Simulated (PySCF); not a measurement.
**Si2H2OF2 (SMILES F[Si]1(F)O[SiH2]1): PBE/6-311G(d,p)**

Aim: the vertical ionisation energy of Si2H2OF2 at PBE/6-311G**, from 2 runs. The job is set up through a Python script.

The calculation is run with PySCF 2.14.0.

### Step 1. The system as given

Si2H2OF2 has 7 atoms, charge 0, and is taken as a singlet. SMILES: `F[Si]1(F)O[SiH2]1`. The coordinates come from a PBE0-D4/def2-TZVP relaxation.

Bond lengths: F1–Si2 1.578 Å, Si2–F3 1.578 Å, Si2–O4 1.648 Å, Si2–Si5 2.174 Å, O4–Si5 1.718 Å, Si5–H6 1.482 Å, Si5–H7 1.482 Å. Some angles: F1–Si2–F3 105.1°, F1–Si2–O4 114.7°, F1–Si2–Si5 127.3°, F3–Si2–O4 114.7°, F3–Si2–Si5 127.3°, O4–Si2–Si5 51.2°, Si2–O4–Si5 80.4°, Si2–Si5–O4 48.4°, Si2–Si5–H6 124.7°, Si2–Si5–H7 124.7°.

### Step 2. The energy at PBE/6-311G(d,p)

Input file calc.py:

```python
from pyscf import gto, dft

mol = gto.Mole()
mol.atom = '''
F      0.801622    -3.046427     3.200818
Si     0.071621    -1.938859     0.529312
F     -0.366985    -4.323693    -1.207724
O      2.085313     0.147210    -0.608681
Si    -0.575989     2.000464    -0.439928
H     -0.382292     4.136233     1.360603
H     -1.517072     2.896572    -2.920572
'''
mol.charge = 0
mol.verbose = 3
mol.unit = 'bohr'
mol.basis = '6-311g**'
mol.spin = 0
mol.max_memory = 1860
mol.build()

mf = dft.RKS(mol)
mf.xc = 'pbe'
mf.conv_tol = 1e-10
mf.grids.level = 4
mf.kernel()
if not mf.converged:
    mf = mf.newton().run(mf.mo_coeff, mf.mo_occ)

etot = mf.e_tot
print('Final energy', etot)
```

Run with:

```bash
OMP_NUM_THREADS=1 python calc.py
```

Log:

```text
converged SCF energy = -854.759195549042
Final energy -854.7591955490418
```

It took 22 s on 1 thread of Arm Neoverse V1, shared host; peak memory 0.65 GiB.

### Step 3. The doublet cation at the same level

Input file job.py:

```python
from pyscf import gto, dft

mol = gto.Mole()
mol.atom = '''
F        0.424200      -1.612100       1.693800
Si       0.037900      -1.026000       0.280100
F       -0.194200      -2.288000      -0.639100
O        1.103500       0.077900      -0.322100
Si      -0.304800       1.058600      -0.232800
H       -0.202300       2.188800       0.720000
H       -0.802800       1.532800      -1.545500
'''
mol.max_memory = 1860
mol.spin = 1
mol.charge = 1
mol.basis = '6-311g**'
mol.verbose = 4
mol.build()

myscf = dft.UKS(mol)
myscf.xc = 'pbe'
myscf.grids.level = 4
myscf.conv_tol = 1e-10
myscf.kernel()
if not myscf.converged:
    myscf = myscf.newton().run(myscf.mo_coeff, myscf.mo_occ)

e_final = myscf.e_tot
print(f'total energy: {e_final:.8f} hartree')
```

Run with:

```bash
OMP_NUM_THREADS=1 python job.py
```

Log:

```text
PySCF version 2.14.0

[INPUT] num. atoms = 7
[INPUT] num. electrons = 55
[INPUT] charge = 1
[INPUT] spin (= nelec alpha-beta = 2S) = 1
[INPUT] symmetry False subgroup None
[INPUT] Mole.unit = angstrom
[INPUT] Symbol           X                Y                Z      unit          X                Y                Z       unit  Magmom
[INPUT]  1 F      0.424200000000  -1.612100000000   1.693800000000 AA    0.801621822040  -3.046427485411   3.200818109788 Bohr   0.0
[INPUT]  2 Si     0.037900000000  -1.026000000000   0.280100000000 AA    0.071620620121  -1.938859003804   0.529312287491 Bohr   0.0
[INPUT]  3 F     -0.194200000000  -2.288000000000  -0.639100000000 AA   -0.366984813391  -4.323693373005  -1.207723966210 Bohr   0.0
[INPUT]  4 O      1.103500000000   0.077900000000  -0.322100000000 AA    2.085312778458   0.147209665104  -0.608680784722 Bohr   0.0
[INPUT]  5 Si    -0.304800000000   1.058600000000  -0.232800000000 AA   -0.575988522767   2.000464075465  -0.439928241799 Bohr   0.0
[INPUT]  6 H     -0.202300000000   2.188800000000   0.720000000000 AA   -0.382291595000   4.136232541448   1.360602809687 Bohr   0.0
[INPUT]  7 H     -0.802800000000   1.532800000000  -1.545500000000 AA   -1.517072132801   2.896572203733  -2.920571725515 Bohr   0.0

[... 44 lines left out ...]
WARN: HOMO -0.284205942483019 >= LUMO -0.284205942483021
[... 4 lines left out ...]
WARN: beta  nocc = 27  HOMO -0.417568360160484 >= LUMO -0.417472489321898
[... 1 line left out ...]
WARN: HOMO -0.417568360160484 >= LUMO -0.417472489321898
[... 50 lines left out ...]
converged SCF energy = -854.400284610934  <S^2> = 0.75158862  2S+1 = 2.001588
total energy: -854.40028461 hartree
```

Run time: 41 s. Hardware: 1 thread of Arm Neoverse V1, shared host; peak memory 0.66 GiB.

### Step 4. Outcome

At PBE/6-311G**:

| quantity | value |
| --- | --- |
| singlet Si2H2OF2: total energy | -854.75920 Eh |
| singlet Si2H2OF2: dipole moment | 2.36 D |
| singlet Si2H2OF2: HOMO energy | -6.46 eV |
| singlet Si2H2OF2: LUMO energy | -2.31 eV |
| singlet Si2H2OF2: HOMO–LUMO gap | 4.15 eV |
| doublet cation: total energy | -854.40028 Eh |
| doublet cation: HOMO energy (highest over α and β) | -14.22 eV |
| doublet cation: LUMO energy (lowest over α and β) | -13.03 eV |
| doublet cation: ⟨S²⟩ | 0.752 |
| vertical ionisation energy (to the doublet cation) | 9.766 eV |

Removing an electron at fixed nuclei costs 9.77 eV (225 kcal/mol). −ε(HOMO) before ionisation, 6.46 eV, is 3.31 eV below this ionisation energy. Mulliken charges (doublet cation) run from -0.38 on O4 to +1.13 on Si2.
